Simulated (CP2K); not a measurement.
**TPSS-D4/ccGRB-Q (core potential, ngrids 4) run of SnS (SMILES [S][Sn])**

What is the energy change on altering one bond length of SnS at TPSS-D4/ccGRB-Q (core potential, ngrids 4)? 

The calculation is run with CP2K 2026.2.

1 further run of the same task is left out (set aside as unsound or not needed). Runs told in other sessions of the task aren't counted.

### Step 1. The molecule

SnS has 2 atoms, charge 0, and is taken as a singlet. SMILES: `[S][Sn]`. Geometry: the measured bond length.

Bond lengths: S1–Sn2 2.209 Å.

### Step 2. Energy and forces at TPSS-D4/ccGRB-Q (core potential, ngrids 4)

Input file gas.inp:

```
&GLOBAL
   PROJECT_NAME gas
   RUN_TYPE ENERGY_FORCE
   PRINT_LEVEL MEDIUM
&END GLOBAL
&FORCE_EVAL
   METHOD Quickstep
   &DFT
      BASIS_SET_FILE_NAME BASIS_ccGRB_UZH
      POTENTIAL_FILE_NAME POTENTIAL_UZH
      CHARGE 0
      MULTIPLICITY 1
      ! Quickstep
      &QS
         METHOD GAPW
         EPS_DEFAULT 1.0E-10
      &END QS
      &MGRID
         CUTOFF 320
         REL_CUTOFF 50
         NGRIDS 4
      &END MGRID
      ! cluster boundary conditions
      &POISSON
         PERIODIC NONE
         POISSON_SOLVER MULTIPOLE
      &END POISSON
      &SCF
         SCF_GUESS ATOMIC
         EPS_SCF 1.0E-06
         MAX_SCF 80
         ADDED_MOS 5
         &DIAGONALIZATION
            ALGORITHM STANDARD
         &END DIAGONALIZATION
         &MIXING
            METHOD BROYDEN_MIXING
            ALPHA 0.3
            NBUFFER 8
         &END MIXING
      &END SCF
      &XC
         &XC_FUNCTIONAL TPSS
         &END XC_FUNCTIONAL
         &VDW_POTENTIAL
            POTENTIAL_TYPE PAIR_POTENTIAL
            &PAIR_POTENTIAL
               TYPE DFTD4
               REFERENCE_FUNCTIONAL TPSS
            &END PAIR_POTENTIAL
         &END VDW_POTENTIAL
      &END XC
      &PRINT
         &MOMENTS
            PERIODIC F
            REFERENCE COM
            MAX_MOMENT 1
         &END MOMENTS
         &MO ON
            ENERGIES T
            OCCUPATION_NUMBERS T
            NDIGITS 6
            &EACH
               QS_SCF 0
            &END EACH
            ADD_LAST NUMERIC
         &END MO
         &HIRSHFELD OFF
         &END HIRSHFELD
      &END PRINT
   &END DFT
   &SUBSYS
      &CELL
         ABC [angstrom] 7 7 9.2
         PERIODIC NONE
      &END CELL
      &COORD
         UNIT bohr
         S      0.0000000     0.0000000     0.0000000
         Sn     0.0000000     0.0000000     4.1744541
      &END COORD
      &TOPOLOGY
         &CENTER_COORDINATES
         &END CENTER_COORDINATES
      &END TOPOLOGY
      &KIND S
         BASIS_SET ccGRB-Q-q6
         POTENTIAL GTH-SCAN-q6
      &END KIND
      &KIND Sn
         BASIS_SET ccGRB-Q-q4
         POTENTIAL GTH-SCAN-q4
      &END KIND
   &END SUBSYS
   &PRINT
      &FORCES ON
      &END FORCES
   &END PRINT
&END FORCE_EVAL
```

Command:

```sh
$ OMP_NUM_THREADS=1 cp2k.psmp -i gas.inp -o gas.out
```

The log of the run:

```text
CP2K| version string:                                       CP2K version 2026.2
[...]
 GLOBAL| Method name                                                        CP2K
[...]
 GLOBAL| Run type                                                   ENERGY_FORCE
[...]
 DFT| Spin restricted Kohn-Sham (RKS) calculation                            RKS
 DFT| Multiplicity                                                             1
[...]
 DFT| Charge                                                                   0
[...]
 FUNCTIONAL| TPSS:
[...]
 QS| Method:                                                                GAPW
[...]
 QS| Density cutoff [a.u.]:                                                160.0
[...]
 QS| Relative density cutoff [a.u.]:                                        25.0
[...]
                             - Atoms:                                          2
[...]
                             - Spherical basis functions:                    108
[...]
 Number of electrons:                                                         10
[...]
     1 NoMix/Diag. 0.30E+00    0.5     0.62607652       -13.5800980609 -1.36E+01
[...]
    20 Broy./Diag. 0.30E+00    0.7     0.00000097       -13.7067856949 -6.02E-06
  *** SCF run converged in    20 steps ***
[...]
  Overlap energy of the core charge distribution:               0.00000005899652
  Self energy of the core charge distribution:                -32.14241917689667
  Core Hamiltonian energy:                                      6.86095272652855
  Hartree energy:                                              26.57789288890912
  Exchange-correlation energy:                                 -3.19514903811327
  Dispersion energy:                                           -0.00243415523356
[...]
                     Mulliken Population Analysis
 #  Atom  Element  Kind  Atomic population                           Net charge
       1     S        1          6.292299                             -0.292299
       2     Sn       2          3.707701                              0.292299
 # Total charge                             10.000000                 -0.000000
[...]
  Dipole moment [Debye]
    X=  0.2698802E-14 Y= -0.2228364E-14 Z=  0.3291268E+01  Total=      3.2912676
  Decoupling Energy:                                               0.0007194780
 ENERGY| Total FORCE_EVAL ( QS ) energy [hartree]            -13.706783979206062
 FORCES| Atomic forces [hartree/bohr]
 FORCES|   Atom     x               y               z               |f|
 FORCES|      1 -5.74840811E-15 -8.28045121E-15  1.51497647E-02   1.51497647E-02
 FORCES|      2  4.49960090E-16  5.58928532E-16 -1.51495639E-02   1.51495639E-02
 FORCES| Sum    -5.29844801E-15 -7.72152268E-15  2.00735079E-07
 FORCES| Total atomic force                                       2.00735079E-07
[...]
```

It took 15 s on 1 thread of Arm Neoverse V1, shared host; peak memory 0.56 GiB.

### Step 3. The distorted shape, same level

Input file calc.inp:

```
&FORCE_EVAL
    METHOD QS
    &DFT
        BASIS_SET_FILE_NAME BASIS_ccGRB_UZH
        POTENTIAL_FILE_NAME POTENTIAL_UZH
        # Quickstep
        &QS
            METHOD GAPW
            EPS_DEFAULT 1.0E-10
        &END QS
        &MGRID
            CUTOFF 320
            REL_CUTOFF 50
            NGRIDS 4
        &END MGRID
        # isolated system
        &POISSON
            PERIODIC NONE
            POISSON_SOLVER MULTIPOLE
        &END POISSON
        &SCF
            SCF_GUESS ATOMIC
            EPS_SCF 1.0E-06
            MAX_SCF 80
            ADDED_MOS 5
            &DIAGONALIZATION
                ALGORITHM STANDARD
            &END DIAGONALIZATION
            &MIXING
                METHOD BROYDEN_MIXING
                ALPHA 0.3
                NBUFFER 8
            &END MIXING
        &END SCF
        &XC
            &XC_FUNCTIONAL TPSS
            &END XC_FUNCTIONAL
            &VDW_POTENTIAL
                POTENTIAL_TYPE PAIR_POTENTIAL
                &PAIR_POTENTIAL
                    TYPE DFTD4
                    REFERENCE_FUNCTIONAL TPSS
                &END PAIR_POTENTIAL
            &END VDW_POTENTIAL
        &END XC
        &PRINT
            &MOMENTS
                PERIODIC F
                REFERENCE COM
                MAX_MOMENT 1
            &END MOMENTS
            &MO ON
                ENERGIES T
                OCCUPATION_NUMBERS T
                NDIGITS 6
                &EACH
                    QS_SCF 0
                &END EACH
                ADD_LAST NUMERIC
            &END MO
            &HIRSHFELD OFF
            &END HIRSHFELD
        &END PRINT
    &END DFT
    &SUBSYS
        &CELL
            ABC 7 7 9.2
            PERIODIC NONE
        &END CELL
        &COORD
            UNIT bohr
            S      0.0117484    -0.0891573     0.0281645
            Sn    -0.0243642     0.0003950     4.1617287
        &END COORD
        &TOPOLOGY
            &CENTER_COORDINATES
            &END CENTER_COORDINATES
        &END TOPOLOGY
        &KIND S
            BASIS_SET ccGRB-Q-q6
            POTENTIAL GTH-SCAN-q6
        &END KIND
        &KIND Sn
            BASIS_SET ccGRB-Q-q4
            POTENTIAL GTH-SCAN-q4
        &END KIND
    &END SUBSYS
    &PRINT
        &FORCES ON
        &END FORCES
    &END PRINT
&END FORCE_EVAL

&GLOBAL
    PROJECT calc
    RUN_TYPE ENERGY_FORCE
    PRINT_LEVEL MEDIUM
&END GLOBAL
```

Command:

```sh
$ OMP_NUM_THREADS=1 cp2k.psmp -i calc.inp > calc.out 2>&1
```

The log of the run:

```text
CP2K| version string:                                       CP2K version 2026.2
[...]
 GLOBAL| Method name                                                        CP2K
[...]
 GLOBAL| Run type                                                   ENERGY_FORCE
[...]
 DFT| Spin restricted Kohn-Sham (RKS) calculation                            RKS
 DFT| Multiplicity                                                             1
[...]
 DFT| Charge                                                                   0
[...]
 FUNCTIONAL| TPSS:
[...]
 QS| Method:                                                                GAPW
[...]
 QS| Density cutoff [a.u.]:                                                160.0
[...]
 QS| Relative density cutoff [a.u.]:                                        25.0
[...]
                             - Atoms:                                          2
[...]
                             - Spherical basis functions:                    108
[...]
 Number of electrons:                                                         10
[...]
     1 NoMix/Diag. 0.30E+00    0.5     0.62206316       -13.5826590933 -1.36E+01
[...]
    21 Broy./Diag. 0.30E+00    0.7     0.00000080       -13.7072340485  3.49E-06
  *** SCF run converged in    21 steps ***
[...]
  Overlap energy of the core charge distribution:               0.00000008201950
  Self energy of the core charge distribution:                -32.14241917689667
  Core Hamiltonian energy:                                      6.87748662936663
  Hartree energy:                                              26.56568326827465
  Exchange-correlation energy:                                 -3.20071624020604
  Dispersion energy:                                           -0.00243568262602
[...]
                     Mulliken Population Analysis
 #  Atom  Element  Kind  Atomic population                           Net charge
       1     S        1          6.288654                             -0.288654
       2     Sn       2          3.711346                              0.288654
 # Total charge                             10.000000                 -0.000000
[...]
  Dipole moment [Debye]
    X= -0.2989254E-01 Y=  0.7412290E-01 Z=  0.3203600E+01  Total=      3.2045971
  Decoupling Energy:                                               0.0006882841
 ENERGY| Total FORCE_EVAL ( QS ) energy [hartree]            -13.707233359631903
 FORCES| Atomic forces [hartree/bohr]
 FORCES|   Atom     x               y               z               |f|
 FORCES|      1 -5.93649471E-05  1.45104048E-04  7.29216971E-03   7.29385484E-03
 FORCES|      2  5.88119585E-05 -1.43648819E-04 -7.30284380E-03   7.30449324E-03
 FORCES| Sum    -5.52988595E-07  1.45522845E-06 -1.06740926E-05
 FORCES| Total atomic force                                       1.07870172E-05
[...]
```

Wall time 16 s (1 thread of Arm Neoverse V1, shared host); peak memory 0.56 GiB.

### Step 4. Outcome

At TPSS-D4/ccGRB-Q (core potential, ngrids 4):

```
                                                          quantity         value
                                         first shape: total energy  -13.70678 Eh
                                        first shape: dipole moment        3.29 D
                                          first shape: HOMO energy      -6.09 eV
                                          first shape: LUMO energy      -2.88 eV
                                        first shape: HOMO–LUMO gap       3.22 eV
                                    first shape: dispersion energy  -6.39 kJ/mol
                             first shape: largest force on an atom    0.779 eV/Å
                                     distorted shape: total energy  -13.70723 Eh
                                    distorted shape: dipole moment        3.20 D
                                      distorted shape: HOMO energy      -6.14 eV
                                      distorted shape: LUMO energy      -2.83 eV
                                    distorted shape: HOMO–LUMO gap       3.31 eV
                                distorted shape: dispersion energy  -6.39 kJ/mol
                         distorted shape: largest force on an atom    0.376 eV/Å
energy change with the S1–Sn2 bond shortened from 2.209 to 2.188 Å     -0.012 eV
```

In words: With the S1–Sn2 bond shortened from 2.209 to 2.188 Å the energy falls by 0.01 eV (1.2 kJ/mol). The first shape isn't relaxed at this level, so the change isn't measured from a minimum. The largest force (first shape) is 0.78 eV/Å: the shape isn't a stationary point for this species at this level.
